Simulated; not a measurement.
# PrBr3: a trial structure relaxed

Where does this trial cell of PrBr3 go when cell and atoms are let free?

Method: DFT PBE, scalar-relativistic, plane waves, PAW; 4f electrons in the core of a trivalent norm-conserving potential.

**1. The structure to begin with**

The structure is hexagonal, space group P6/mmm (No. 191). Conventional cell: a = 5.924 Å, b = 5.924 Å, c = 4.654 Å, α = 90.00°, β = 90.00°, γ = 120.00°. Pr (site symmetry 6/mmm) is surrounded by 6 Br at 2.96 Å. Around Br (site symmetry mmm) lie 2 Pr at 2.96 Å and 4 Br at 2.96 Å.

As a file:

```
Pr Br
1.0
     5.92435    0.00000    0.00000
    -2.96217    5.13064    0.00000
     0.00000    0.00000    4.65355
Pr Br
1 3
Cartesian
  0.0000 0.0000 0.0000
  2.9622 0.0000 0.0000
  -1.4811 2.5653 0.0000
  1.4811 2.5653 0.0000
```

A structure generator made this guess: random cell by space group and Wyckoff sites (P6/mmm, No. 191). The dimensions are guesses.

**2. A first look at the guess**

Input file input.yaml:

```yaml
crystal:
  lattice:
    - [5.9243499, 0.0, 0.0]
    - [-2.96217495, 5.13063752, 0.0]
    - [0.0, 0.0, 4.65355176]
  atoms:
    - { symbol: Pr, position: [0.0, 0.0, 0.0] }
    - { symbol: Br, position: [0.5, 0.0, 0.0] }
    - { symbol: Br, position: [0.0, 0.5, 0.0] }
    - { symbol: Br, position: [0.5, 0.5, 0.0] }
basis:
  ecutwfc: 660
kpoints:
  mp_grid: { grid: [3, 3, 4] }
hamiltonian:
  xc: pbe
  pseudopotentials:
    kind: paw
    paw: { Pr: "pseudopotentials/pbe/nc/lanthanide_3plus/Pr.nc.paw" }
scf:
  occupations: { method: gaussian, width: 0.1 }
  lower_state_search: "off"
output:
  forces: true
  stress: true
  eigenvalues: true
```

Launch:

```bash
dft run input.yaml --threads 1 --pin off --max-ram 2560MiB --backend cpu --events-out ev --progress --plain --runs-dir out
```

Output, shortened:

```text
Warning: RAYON_NUM_THREADS=1 ignored (pool sized by the plan → 1); use --threads N
Pr: read from a norm-conserving record beside PAW files; such a site has no one-centre terms, and under a hybrid no exact exchange with its core (scaled_semilocal), whatever hamiltonian.pseudopotentials.frozen_core_exchange says
[...]
Pseudopotentials: kind: paw
Pseudopotential: Pr, nc, valence charge 11, recommended cutoff 653.07327 eV (normal), <dir>
Pseudopotential: Br, paw, valence charge 7, recommended cutoff 420 eV (normal), Br.paw
Functional definition: PBE
[...]
Crystal: 4 atoms, lattice volume = 141.448 Å³
Basis set: ecut = 660 eV, 5443 PW (Γ), exchange–correlation on 100×100×80 points (8 copies of the dense FFT grid, shifted against one another)
Bands: 20, of which v1, the nominal top of the filled ones, is band 16 counted from 1 (15 counted from 0)
Symmetry: 24 space group operations
Space group: P6/mmm (ITA 191), of the structure as read, at distance tolerance 5.2e-5 Å
k-points: 9 of 36
[...]
SCF iter   1: F=—  HF=-9357.243690 eV  |F-HF|=—  |Δ(HF+E_count)|=         —  Δρ=5.46e-2  dr2=1.51e1  ethr=3.10e-3  ⟨swp⟩=5.9  Hψ=897  notcnv=0
[...]
SCF iter  11: F=-9354.834175 eV  HF=-9354.834175 eV  |F-HF|=2.14e-9  |Δ(HF+E_count)|=   1.36e-8  Δρ=1.29e-6  dr2=5.61e-9  ethr=3.13e-10  ⟨swp⟩=3.2  Hψ=796  notcnv=0
[...]
SCF converged after 11 iterations
Free energy (F): -9354.834175 eV
[...]
E sigma→0 (E₀):  -9354.823885 eV
Entropy (-TS):   -0.020580 eV (-5.145 meV/atom)
Fermi energy:    5.542680 eV
[...]
--- Forces (eV/Å), atoms counted from 1 ---
  atom   1  Pr     0.00000000     0.00000000     0.00000000
  atom   2  Br    -0.00000000     0.00000000     0.00000000
  atom   3  Br     0.00000000     0.00000000     0.00000000
  atom   4  Br     0.00000000     0.00000000     0.00000000
[...]
--- Stress (GPa, compression-positive) ---
       11.486821       0.000000      -0.000000
        0.000000      11.486821      -0.000000
       -0.000000      -0.000000      -0.874645
  P = ⅓ Tr σ = 7.3663 GPa (73.663 kbar)
--- Band table (eV; the first three rows and the last of 9) ---
  k-point 0: bands = ["-32.6207", "-14.5365", "-14.5365", "-14.5319", "-11.0828", "-9.3644", "-9.3644", "-0.9412", "0.4937", "0.4937", "1.4336", "3.1158", "3.1158", "3.8299", "4.6244", "5.8308", "5.8308", "6.4873", "6.4873", "6.8504"]
[...]
```

Wall time 4.2 s (1 thread of Intel Xeon at 2.70GHz, shared host); peak memory 0.41 GiB.

The probe gives pressure 7.4 GPa, largest force 0.00 eV/Å, gap on this mesh none (metal). A guess like this is first relaxed loosely on the coarse mesh.

**3. A loose first relaxation**

input.yaml, as its differences from that of step 2:

```diff
@@ -26 +26,6 @@
   eigenvalues: true
+relax:
+  adjacent_minimum: "off"
+  f_tol: 0.04
+  max_steps: 70
+  cell: { stress_tol: 0.4 }
```

Launch:

```bash
dft run input.yaml --threads 1 --pin off --max-ram 2560MiB --backend cpu --events-out ev --progress --plain --runs-dir out
```

Output:

```text
Warning: RAYON_NUM_THREADS=1 ignored (pool sized by the plan → 1); use --threads N
Pr: read from a norm-conserving record beside PAW files; such a site has no one-centre terms, and under a hybrid no exact exchange with its core (scaled_semilocal), whatever hamiltonian.pseudopotentials.frozen_core_exchange says
Engine: dft, x86_64-unknown-linux-gnu
[... 4 set-up lines as earlier in the session ...]
  parameter kappa = 0.804
  parameter beta = 0.06672455060314922
  exchange = pbe_x(kappa = kappa, mu = beta*pi^2/3)
  correlation = pbe_c(beta = beta)
Crystal: 4 atoms, lattice volume = 141.448 Å³
Basis set: ecut = 660 eV, 5443 PW (Γ), exchange–correlation on 100×100×80 points (8 copies of the dense FFT grid, shifted against one another)
Bands: 20, of which v1, the nominal top of the filled ones, is band 16 counted from 1 (15 counted from 0)
[... 2 set-up lines as earlier in the session ...]
k-points: 9 of 36
Non-local potential: Pr, projectors of the file, l = 0: 2, l = 1: 2, l = 2: 2, l = 3: 1
Non-local potential: Br, projectors of the file, l = 0: 2, l = 1: 2, l = 2: 2
PAW form: soft (Blöchl's): semilocal exchange-correlation on the pseudo side does not see the compensation charge
PAW one-centre angular grid: Br, 110 points (default); XC on 64 Gauss nodes
Initial density: superposition of atomic densities (chi_scale 0.1, normalization cell, long waves kept (reshape's long-wave potential 0.00 eV rms))
Initial wavefunctions: pseudopotential atomic-orbital guess
Functional: x = pbe(κ = 0.804, μ = 0.2195149727645171), c = pbe(β = 0.06672455060314922)
SCF iter   1: F=—  HF=-9357.243690 eV  |F-HF|=—  |Δ(HF+E_count)|=         —  Δρ=5.46e-2  dr2=1.51e1  ethr=3.10e-3  ⟨swp⟩=5.9  Hψ=897  notcnv=0
preconditioner: auto → LDOS  [insulator: Δε(μ)=0.282 eV  Ē_g=6.763 eV  σ=0.100 eV  W_gap=0.91  n_scr=26 (ndim 8)  ℏωp=15.3 eV  f_vac=0.048  D(μ)=1.70/eV (n_scr^D=8)  ε∞_Penn≈6.1  β→1.0]
SCF iter   2: F=—  HF=-9357.010448 eV  |F-HF|=—  |Δ(HF+E_count)|=   2.33e-1  Δρ=4.60e-2  dr2=8.56e0  ethr=3.10e-3  ⟨swp⟩=4.9  Hψ=492  notcnv=0
preconditioner: auto → Resta (q_TF=auto, 2.130 Å⁻¹)  ε∞=5.1  [insulator: Δε(μ)=1.365 eV  Ē_g=6.562 eV  σ=0.100 eV  W_gap=1.00  n_scr=26 (ndim 8)  ℏωp=13.2 eV  f_vac=0.072  D(μ)=0.00/eV (n_scr^D=0)  ε∞_Penn≈5.1  β→0.5]
SCF iter   3: F=—  HF=-9355.019535 eV  |F-HF|=—  |Δ(HF+E_count)|=    1.99e0  Δρ=1.64e-2  dr2=1.28e0  ethr=3.10e-3  ⟨swp⟩=3.0  Hψ=410  notcnv=0
SCF iter   4: F=—  HF=-9354.848423 eV  |F-HF|=—  |Δ(HF+E_count)|=   1.71e-1  Δρ=5.97e-3  dr2=1.53e-1  ethr=3.10e-3  ⟨swp⟩=3.1  Hψ=341  notcnv=0
SCF iter   5: F=—  HF=-9354.835360 eV  |F-HF|=—  |Δ(HF+E_count)|=   1.31e-2  Δρ=1.71e-3  dr2=1.52e-2  ethr=4.77e-4  ⟨swp⟩=1.7  Hψ=243  notcnv=0
SCF iter   6: F=—  HF=-9354.833917 eV  |F-HF|=—  |Δ(HF+E_count)|=   1.44e-3  Δρ=4.08e-4  dr2=4.70e-4  ethr=4.75e-5  ⟨swp⟩=2.6  Hψ=316  notcnv=0
SCF iter   7: F=—  HF=-9354.834253 eV  |F-HF|=—  |Δ(HF+E_count)|=   3.36e-4  Δρ=4.06e-4  dr2=7.25e-4  ethr=1.47e-6  ⟨swp⟩=2.0  Hψ=280  notcnv=0
SCF iter   8: F=—  HF=-9354.834235 eV  |F-HF|=—  |Δ(HF+E_count)|=   1.81e-5  Δρ=1.98e-4  dr2=1.88e-4  ethr=1.47e-6  ⟨swp⟩=1.3  Hψ=183  notcnv=0
SCF iter   9: F=—  HF=-9354.834218 eV  |F-HF|=—  |Δ(HF+E_count)|=   1.69e-5  Δρ=1.94e-5  dr2=8.97e-7  ethr=5.86e-7  ⟨swp⟩=1.0  Hψ=180  notcnv=0
SCF iter  10: F=—  HF=-9354.834175 eV  |F-HF|=—  |Δ(HF+E_count)|=   4.25e-5  Δρ=9.66e-6  dr2=3.33e-7  ethr=2.80e-9  ⟨swp⟩=2.7  Hψ=329  notcnv=0
SCF iter  11: F=-9354.834175 eV  HF=-9354.834175 eV  |F-HF|=1.59e-9  |Δ(HF+E_count)|=   1.11e-8  Δρ=1.23e-6  dr2=4.80e-9  ethr=3.13e-10  ⟨swp⟩=3.4  Hψ=782  notcnv=0
SCF 1 converged in 11 iterations: F = -9354.834175 eV  dr2 = 4.80e-9
relax step   1: F+E_penalty+E_count = -9354.83417514 eV  Δ(F+E_penalty+E_count) = +0.000e0 eV  max|allowed force component| = 6.048e-30 eV/Å  Δτ_max = 0.0000 Å  P = +7.366 GPa  Ω = 141.448 Å³  (11 SCF iters, dr2 threshold 1.00e-7 eV, accepted)
Crystal: 4 atoms, lattice volume = 154.737 Å³
Basis set: ecut = 660 eV, 5953 PW (Γ), exchange–correlation on 100×100×80 points (8 copies of the dense FFT grid, shifted against one another)
Initial density: handed on by an earlier stage of this run
Initial wavefunctions: those handed on with the density
iter 1 solved again at ethr=4.96e-4 eV; its pass at ethr=3.10e-3 eV (dr2=1.59e-1 eV) is discarded
SCF iter   1: F=—  HF=-9355.467229 eV  |F-HF|=—  |Δ(HF+E_count)|=         —  Δρ=4.89e-3  dr2=1.58e-1  ethr=4.96e-4  ⟨swp⟩=1.0  Hψ=1301  notcnv=0
preconditioner: auto → LDOS  [insulator: Δε(μ)=0.267 eV  Ē_g=7.494 eV  σ=0.100 eV  W_gap=0.93  n_scr=26 (ndim 8)  ℏωp=14.6 eV  f_vac=0.120  D(μ)=1.91/eV (n_scr^D=8)  ε∞_Penn≈4.8  β→1.0]
SCF iter   2: F=—  HF=-9355.630689 eV  |F-HF|=—  |Δ(HF+E_count)|=   1.63e-1  Δρ=2.73e-2  dr2=4.47e0  ethr=4.95e-4  ⟨swp⟩=3.0  Hψ=436  notcnv=0  recentre
SCF iter   3: F=—  HF=-9355.437017 eV  |F-HF|=—  |Δ(HF+E_count)|=   1.94e-1  Δρ=3.44e-3  dr2=8.62e-2  ethr=4.95e-4  ⟨swp⟩=3.0  Hψ=438  notcnv=0
SCF iter   4: F=—  HF=-9355.412550 eV  |F-HF|=—  |Δ(HF+E_count)|=   2.45e-2  Δρ=1.76e-3  dr2=1.94e-2  ethr=2.69e-4  ⟨swp⟩=1.9  Hψ=256  notcnv=0
SCF iter   5: F=—  HF=-9355.409372 eV  |F-HF|=—  |Δ(HF+E_count)|=   3.18e-3  Δρ=1.21e-3  dr2=8.28e-3  ethr=6.05e-5  ⟨swp⟩=1.3  Hψ=183  notcnv=0
SCF iter   6: F=—  HF=-9355.408426 eV  |F-HF|=—  |Δ(HF+E_count)|=   9.46e-4  Δρ=9.55e-4  dr2=4.98e-3  ethr=2.59e-5  ⟨swp⟩=1.0  Hψ=180  notcnv=0
SCF iter   7: F=—  HF=-9355.407737 eV  |F-HF|=—  |Δ(HF+E_count)|=   6.88e-4  Δρ=6.94e-4  dr2=2.69e-3  ethr=1.56e-5  ⟨swp⟩=1.0  Hψ=188  notcnv=0
SCF iter   8: F=—  HF=-9355.407143 eV  |F-HF|=—  |Δ(HF+E_count)|=   5.95e-4  Δρ=3.06e-4  dr2=4.79e-4  ethr=8.41e-6  ⟨swp⟩=1.1  Hψ=181  notcnv=0
SCF iter   9: F=—  HF=-9355.407052 eV  |F-HF|=—  |Δ(HF+E_count)|=   9.05e-5  Δρ=1.12e-4  dr2=6.99e-5  ethr=1.50e-6  ⟨swp⟩=1.3  Hψ=208  notcnv=0
SCF iter  10: F=—  HF=-9355.406997 eV  |F-HF|=—  |Δ(HF+E_count)|=   5.51e-5  Δρ=2.85e-5  dr2=4.30e-6  ethr=2.18e-7  ⟨swp⟩=2.1  Hψ=266  notcnv=0
SCF iter  11: F=-9355.406996 eV  HF=-9355.406996 eV  |F-HF|=4.61e-9  |Δ(HF+E_count)|=   7.97e-7  Δρ=2.15e-6  dr2=8.56e-9  ethr=1.25e-9  ⟨swp⟩=4.8  Hψ=953  notcnv=0
SCF 2 converged in 11 iterations: F = -9355.406996 eV  dr2 = 8.56e-9
relax step   2: F+E_penalty+E_count = -9355.40699617 eV  Δ(F+E_penalty+E_count) = -5.728e-1 eV  max|allowed force component| = 5.062e-30 eV/Å  Δτ_max = 0.0000 Å  P = +1.345 GPa  Ω = 154.737 Å³  energy of the carried Pulay correction = -9.892e-5 eV  (11 SCF iters, dr2 threshold 4.00e-7 eV, accepted)
Crystal: 4 atoms, lattice volume = 155.613 Å³
Basis set: ecut = 660 eV, 6001 PW (Γ), exchange–correlation on 100×100×80 points (8 copies of the dense FFT grid, shifted against one another)
iter 1 solved again at ethr=9.90e-6 eV; its pass at ethr=3.10e-3 eV (dr2=3.17e-3 eV) is discarded
SCF iter   1: F=—  HF=-9355.450038 eV  |F-HF|=—  |Δ(HF+E_count)|=         —  Δρ=8.70e-4  dr2=2.76e-3  ethr=9.90e-6  ⟨swp⟩=2.0  Hψ=1236  notcnv=0
preconditioner: auto → LDOS  [insulator: Δε(μ)=0.243 eV  Ē_g=6.976 eV  σ=0.100 eV  W_gap=0.90  n_scr=26 (ndim 8)  ℏωp=14.5 eV  f_vac=0.092  D(μ)=2.67/eV (n_scr^D=8)  ε∞_Penn≈5.3  β→1.0]
SCF iter   2: F=—  HF=-9355.449381 eV  |F-HF|=—  |Δ(HF+E_count)|=   6.57e-4  Δρ=3.55e-4  dr2=6.11e-4  ethr=8.64e-6  ⟨swp⟩=2.1  Hψ=304  notcnv=0
SCF iter   3: F=—  HF=-9355.449306 eV  |F-HF|=—  |Δ(HF+E_count)|=   7.47e-5  Δρ=1.15e-4  dr2=1.68e-5  ethr=1.91e-6  ⟨swp⟩=2.2  Hψ=264  notcnv=0
SCF iter   4: F=—  HF=-9355.449294 eV  |F-HF|=—  |Δ(HF+E_count)|=   1.19e-5  Δρ=5.26e-5  dr2=8.50e-6  ethr=5.26e-8  ⟨swp⟩=2.0  Hψ=323  notcnv=0
SCF iter   5: F=-9355.449295 eV  HF=-9355.449294 eV  |F-HF|=1.34e-7  |Δ(HF+E_count)|=   4.85e-7  Δρ=1.10e-5  dr2=2.03e-7  ethr=1.25e-9  ⟨swp⟩=5.2  Hψ=997  notcnv=0
SCF 3 converged in 5 iterations: F = -9355.449295 eV  dr2 = 2.03e-7
relax step   3: F+E_penalty+E_count = -9355.44929451 eV  Δ(F+E_penalty+E_count) = -4.230e-2 eV  max|allowed force component| = 2.247e-30 eV/Å  Δτ_max = 0.0000 Å  P = +0.245 GPa  Ω = 155.613 Å³  energy of the carried Pulay correction = -1.080e-4 eV  (5 SCF iters, dr2 threshold 4.00e-7 eV, accepted)
Crystal: 4 atoms, lattice volume = 153.656 Å³
Basis set: ecut = 660 eV, 5941 PW (Γ), exchange–correlation on 100×100×80 points (8 copies of the dense FFT grid, shifted against one another)
iter 1 solved again at ethr=6.53e-5 eV; its pass at ethr=3.10e-3 eV (dr2=2.09e-2 eV) is discarded
SCF iter   1: F=—  HF=-9355.459656 eV  |F-HF|=—  |Δ(HF+E_count)|=         —  Δρ=2.00e-3  dr2=2.05e-2  ethr=6.53e-5  ⟨swp⟩=2.4  Hψ=1187  notcnv=0
preconditioner: auto → LDOS  [insulator: Δε(μ)=0.170 eV  Ē_g=6.871 eV  σ=0.100 eV  W_gap=0.76  n_scr=26 (ndim 8)  ℏωp=14.6 eV  f_vac=0.070  D(μ)=5.48/eV (n_scr^D=44)  ε∞_Penn≈5.5  β→1.0]
SCF iter   2: F=—  HF=-9355.453367 eV  |F-HF|=—  |Δ(HF+E_count)|=   6.29e-3  Δρ=8.66e-4  dr2=9.91e-4  ethr=6.41e-5  ⟨swp⟩=2.2  Hψ=218  notcnv=0
SCF iter   3: F=—  HF=-9355.457860 eV  |F-HF|=—  |Δ(HF+E_count)|=   4.49e-3  Δρ=3.45e-4  dr2=2.12e-4  ethr=3.10e-6  ⟨swp⟩=2.0  Hψ=333  notcnv=0
SCF iter   4: F=—  HF=-9355.458025 eV  |F-HF|=—  |Δ(HF+E_count)|=   1.65e-4  Δρ=1.39e-4  dr2=2.87e-5  ethr=6.63e-7  ⟨swp⟩=2.3  Hψ=294  notcnv=0
SCF iter   5: F=—  HF=-9355.458044 eV  |F-HF|=—  |Δ(HF+E_count)|=   1.93e-5  Δρ=2.90e-5  dr2=2.13e-6  ethr=8.96e-8  ⟨swp⟩=2.0  Hψ=309  notcnv=0
SCF iter   6: F=-9355.458045 eV  HF=-9355.458045 eV  |F-HF|=2.29e-8  |Δ(HF+E_count)|=   1.11e-6  Δρ=3.42e-6  dr2=1.75e-8  ethr=1.25e-9  ⟨swp⟩=7.6  Hψ=961  notcnv=0
SCF 4 converged in 6 iterations: F = -9355.458045 eV  dr2 = 1.75e-8
relax step   4: F+E_penalty+E_count = -9355.45804541 eV  Δ(F+E_penalty+E_count) = -8.751e-3 eV  max|allowed force component| = 5.588e-30 eV/Å  Δτ_max = 0.0000 Å  P = -0.152 GPa  Ω = 153.656 Å³  energy of the carried Pulay correction = -9.749e-5 eV  (6 SCF iters, dr2 threshold 4.00e-7 eV, accepted)
Basis set: ecut = 660 eV, 5941 PW (Γ), exchange–correlation on 108×108×80 points (8 copies of the dense FFT grid, shifted against one another)
Initial wavefunctions: pseudopotential atomic-orbital guess (no wavefunctions were taken with the density)
iter 1 solved again at ethr=3.21e-7 eV; its pass at ethr=3.10e-3 eV (dr2=1.03e-4 eV) is discarded
SCF iter   1: F=—  HF=-9355.458318 eV  |F-HF|=—  |Δ(HF+E_count)|=         —  Δρ=3.73e-5  dr2=1.88e-7  ethr=3.21e-7  ⟨swp⟩=4.0  Hψ=1500  notcnv=0
preconditioner: auto → LDOS  [insulator: Δε(μ)=0.227 eV  Ē_g=6.907 eV  σ=0.100 eV  W_gap=0.87  n_scr=26 (ndim 8)  ℏωp=14.6 eV  f_vac=0.072  D(μ)=3.41/eV (n_scr^D=26)  ε∞_Penn≈5.5  β→1.0]
SCF iter   2: F=—  HF=-9355.458376 eV  |F-HF|=—  |Δ(HF+E_count)|=   5.88e-5  Δρ=3.29e-6  dr2=1.05e-8  ethr=5.86e-10  ⟨swp⟩=3.2  Hψ=403  notcnv=0
SCF iter   3: F=-9355.458377 eV  HF=-9355.458377 eV  |F-HF|=1.33e-9  |Δ(HF+E_count)|=   6.51e-9  Δρ=7.90e-7  dr2=8.26e-10  ethr=8.00e-12  ⟨swp⟩=6.3  Hψ=891  notcnv=0
SCF 5 converged in 3 iterations: F = -9355.458377 eV  dr2 = 8.26e-10
relax step   5: F+E_penalty+E_count = -9355.45837651 eV  Δ(F+E_penalty+E_count) = -3.311e-4 eV  max|allowed force component| = 1.193e-29 eV/Å  Δτ_max = 0.0000 Å  P = -0.146 GPa  Ω = 153.656 Å³  stress off target by 1.91e-1 GPa  SCF on the basis re-selected at this cell (its energy is not comparable with the rows above)  (3 SCF iters)
basis re-selected at this cell: Δ(F+E_penalty+E_count) = -3.311e-4 eV, ΔP = +0.006 GPa vs the last step (what re-selecting the basis moved, of the pressure what is left beyond the Pulay correction that the steps carried, after the strain that the cell walked since its last selection, with what the two solves' SCF thresholds leave and, on support functions, any second-order correction that the steps lacked; it is no measure of the basis error at this ecutwfc). The dense FFT grid was sized anew with the basis: this SCF ran on 54×54×40 points, the steps before it on 50×50×40, so part of this shift can come from that change (see relax.cell in the input reference). This SCF's stress stands 1.91e-1 GPa from its target on what of the cell is left free (relax.cell.stress_tol is 4.00e-1 GPa) and its largest allowed force component is 1.19e-29 eV/Å (relax.f_tol is 4.00e-2 eV/Å): within both
SCF converged after 3 iterations
Free energy (F): -9355.458377 eV
Harris-Foulkes:  -9355.458377 eV  (|F-HF|=1.33e-9)
Internal energy: -9355.441323 eV  (E = F + TS)
E sigma→0 (E₀):  -9355.449850 eV
Entropy (-TS):   -0.017054 eV (-4.263 meV/atom)
Fermi energy:    4.288053 eV
--- Per-component energies (eV) ---
  E_band       = -198.073827
  E_kinetic    = 628.495203
  E_local      = -1396.502169  (includes V_loc(G=0)·N_el)
  E_nonlocal   = 273.499234
  E_hartree    = 406.390375
  E_xc         = -1023.826098
  E_vxc        = -481.104325  (∫ρ·V_xc dr)
  E_paw        = -6740.347276  (= ΣΔE_a)
  E_vpaw       = -35.242390  (= ΣTr[D̂ρ^β])
  E_aug_tail   = -0.000000  (compensation charges beyond the density's cutoff)
  E_ewald      = -1503.150591
  E_smearing   = -0.017054  (= −TS)
  E_closure    = 0.000000  (closes the sum)
  Σ components = -9355.458377   (vs F -9355.458377, Δ=0.00e0)
--- Forces (eV/Å), atoms counted from 1 ---
  atom   1  Pr    -0.00000000     0.00000000     0.00000000
  atom   2  Br    -0.00000000     0.00000000     0.00000000
  atom   3  Br    -0.00000000     0.00000000     0.00000000
  atom   4  Br    -0.00000000    -0.00000000     0.00000000
  max |Σ_I F_I| component: 1.53e-29 eV/Å
--- Stress (GPa, compression-positive) ---
       -0.123652       0.000000      -0.000000
        0.000000      -0.123652      -0.000000
       -0.000000      -0.000000      -0.191385
  P = ⅓ Tr σ = -0.1462 GPa (-1.462 kbar)
--- Band table (eV; the first three rows and the last of 9) ---
  k-point 0: bands = ["-34.1036", "-15.9599", "-15.8501", "-15.8501", "-11.1050", "-9.9592", "-9.9592", "-0.6603", "0.0654", "0.0654", "1.4208", "2.5990", "2.5990", "2.8097", "3.3485", "4.4245", "4.4245", "5.5466", "5.5466", "5.6217"]
  k-point 1: bands = ["-34.1018", "-16.0019", "-15.8465", "-15.8465", "-11.0807", "-9.9411", "-9.9411", "-0.6117", "0.1190", "0.1190", "0.9031", "2.3032", "2.3032", "2.8304", "4.4401", "4.4401", "4.4744", "5.0421", "5.0421", "5.5991"]
  k-point 2: bands = ["-34.1000", "-16.0434", "-15.8428", "-15.8428", "-11.0562", "-9.9228", "-9.9228", "-0.5617", "0.1766", "0.1766", "0.5128", "2.0378", "2.0378", "2.8513", "4.4581", "4.4581", "4.5800", "4.5800", "5.6490", "5.6490"]
  k-point 8: bands = ["-34.0999", "-16.0429", "-15.8711", "-15.8711", "-10.4232", "-10.4232", "-9.9219", "-0.2273", "0.2662", "0.2662", "1.0033", "1.0033", "1.9536", "1.9674", "1.9674", "3.5585", "5.4471", "5.4471", "6.6424", "6.8452"]
--- Relaxed structure (4 steps of the walk, 4 accepted, 1 SCFs on fresh bases) ---
  F+E_penalty+E_count = -9355.45837651 eV   max|allowed force component| = 1.193e-29 eV/Å   (the final SCF, on the basis selected at the relaxed cell)
  cell:  # Å, volume = 153.6561 Å³
    - [6.321010907784611, 4.0147369386397046e-33, -2.3243258510687037e-18]
    - [-3.1605054538923056, 5.474156023740009, 1.1621629255343519e-18]
    - [-1.825748112726114e-18, 4.0136203714608045e-34, 4.4406454830282245]
  atoms:
    - { symbol: Pr, position: [9.264817200661875e-35, 1.0949029906693388e-34, -3.828996070007102e-51] }
    - { symbol: Br, position: [0.49999999999999994, -2.8163681919003766e-35, 0.0] }
    - { symbol: Br, position: [2.7755575615628914e-17, 0.5, 0.0] }
    - { symbol: Br, position: [0.5, 0.5, 0.0] }
```

Run time: 21 s. Hardware: 1 thread of Intel Xeon at 2.70GHz, shared host; peak memory 0.44 GiB.

Relaxation path:

```
step  energy from step 1 (eV/cell)  largest force component (eV/Å)  pressure (GPa)  volume (Å³)
   1                        0.0000                          0.0000            7.37       141.45
   2                       -0.5728                          0.0000            1.34       154.74
   3                       -0.6151                          0.0000            0.24       155.61
   4                       -0.6239                          0.0000           -0.15       153.66
   5                       -0.6242                          0.0000           -0.15       153.66
```

Step 1 is the start. Step 5 repeats the geometry before it on a plane-wave basis chosen anew for that cell, so its energy need not be comparable with the rows above.

|  | before | after | change |
| --- | --- | --- | --- |
| a (Å) | 5.924 | 6.321 | +6.7 % |
| b (Å) | 5.924 | 6.321 | +6.7 % |
| c (Å) | 4.654 | 4.441 | -4.6 % |
| volume (Å³/atom) | 35.36 | 38.41 | +8.6 % |
| shortest distance (Å) | 2.962 | 3.161 | +6.7 % |
| space group (0.01 Å) | P6/mmm | P6/mmm | same |

The end holds layers, chains or molecules that no bond joins, and this functional has no dispersion term, so the space between them comes out too large.

The run keeps the 24 symmetry operations of the start, so it could not have lowered the symmetry.

(Part 1 of 2 ends here.)
